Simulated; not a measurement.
# GeH5NS (built from SMILES [NH2][GeH2][SH]): search for a transition state

Aim: find the saddle point of a 1,2-elimination that is to form S2–H4 and break Ge1–S2, N3–H4, prove it by its vibrations, and relax downhill on both sides to see what it joins.

Program: an electronic-structure code, Gaussian basis. Level of theory: PBE0-D4, def2-SVP first, then def2-TZVP. These are calculated values, not measurements.

21 further runs of the same task are left out: 21 set aside as unsound or not needed.

## (1) The system as given

The guess: 8 atoms, charge 0, spin multiplicity 1.

Atoms are counted from 1 here; the program's logs count them from 0.

Bond lengths: Ge1–S2 2.626 Å, Ge1–N3 1.777 Å, Ge1–H5 1.515 Å, Ge1–H6 1.527 Å, S2–H7 1.326 Å, N3–H8 1.010 Å. Angles: S2–Ge1–N3 79.0°, S2–Ge1–H5 108.4°, S2–Ge1–H6 107.3°, N3–Ge1–H5 115.0°, N3–Ge1–H6 129.2°, H5–Ge1–H6 110.4°, Ge1–S2–H7 91.4°, Ge1–N3–H8 123.9°.

As a file:

```xyz
8
GeH5NS
Ge   -0.08250   -0.08410    0.95660
S     1.56400    0.48050   -1.00960
N    -1.20520   -0.03420   -0.42040
H    -0.22200    0.41090   -1.20990
H     0.24210   -1.47320    1.46770
H     0.14580    0.95360    2.05400
H     1.59610   -0.78880   -1.39150
H    -2.03830    0.53540   -0.44700
```

Distances that are to change: S2–H4 1.80 Å, Ge1–S2 2.63 Å, N3–H4 1.34 Å.

## (2) Constrained relaxation of the guess

hold/in.yaml

```yaml
crystal:
  periodic: [false, false, false]
  atoms:
    - {symbol: Ge, position_ang: [-0.082500, -0.084100, 0.956600]}
    - {symbol: S, position_ang: [1.564000, 0.480500, -1.009600]}
    - {symbol: N, position_ang: [-1.205200, -0.034200, -0.420400]}
    - {symbol: H, position_ang: [-0.222000, 0.410900, -1.209900]}
    - {symbol: H, position_ang: [0.242100, -1.473200, 1.467700]}
    - {symbol: H, position_ang: [0.145800, 0.953600, 2.054000]}
    - {symbol: H, position_ang: [1.596100, -0.788800, -1.391500]}
    - {symbol: H, position_ang: [-2.038300, 0.535400, -0.447000]}
basis:
  gaussian: {orbitals: def2-SVP}
hamiltonian: {xc: pbe0, dispersion: d4}
relax: {f_tol: 0.08, max_steps: 120, escape_saddle: false, constraints: [{distance: [1, 3]}, {distance: [0, 1]}, {distance: [2, 3]}]}
```

No record of the launch command was kept for these runs.

After this run come: Saddle search in the small basis; Saddle search in triple zeta; Checking the order of the point; Relaxing after a step of 0.30 Å one way along the mode; Relaxing after a step of 0.30 Å the other way along the mode.

**Question.** What will these runs give? Wanted: imaginary mode; barrier from the start side; barrier from the end side; energy of the step; pairs that change; zero-point energy at the saddle.

As calculated:

| quantity | value |
| --- | --- |
| imaginary mode | 576i cm⁻¹ |
| barrier from the start side | 278.6 kJ/mol |
| barrier from the end side | 17.7 kJ/mol |
| energy of the step | +260.8 kJ/mol |
| pairs that change | S2–H4 formed, Ge1–S2 broken, N3–H4 broken |
| zero-point energy at the saddle | 1.212 eV |

In words: The point has a single imaginary mode (576i cm⁻¹), as a transition state must. Going downhill both ways gives the intended start and end. At PBE0-D4/def2-TZVP the electronic barrier is 278.6 kJ/mol, about 112 kT at 298 K, and the step runs 260.8 kJ/mol uphill. A step off the saddle overshot and began above it in energy, so the link to its end is likely but not proven.

Time and hardware: 97 of the runs behind this (inputs of 3 to 8 atoms) took 0.15 to 59 s of wall time each (median 2 s), on 4 threads (processor not recorded). For example: PBE0-D4/def2-TZVP relaxation (2 runs, 3 to 5 atoms), 0.65 to 4.8 s each; PBE0-D4/def2-SVP (8 atoms), 11 s; PBE0-D4/def2-TZVP (2 runs, 8 atoms), 25 to 34 s each; PBE0-D4/def2-TZVP vibrational analysis (5 runs, 3 to 8 atoms), 0.8 to 59 s each. Each time covers all that its run computed. The program was a development build.
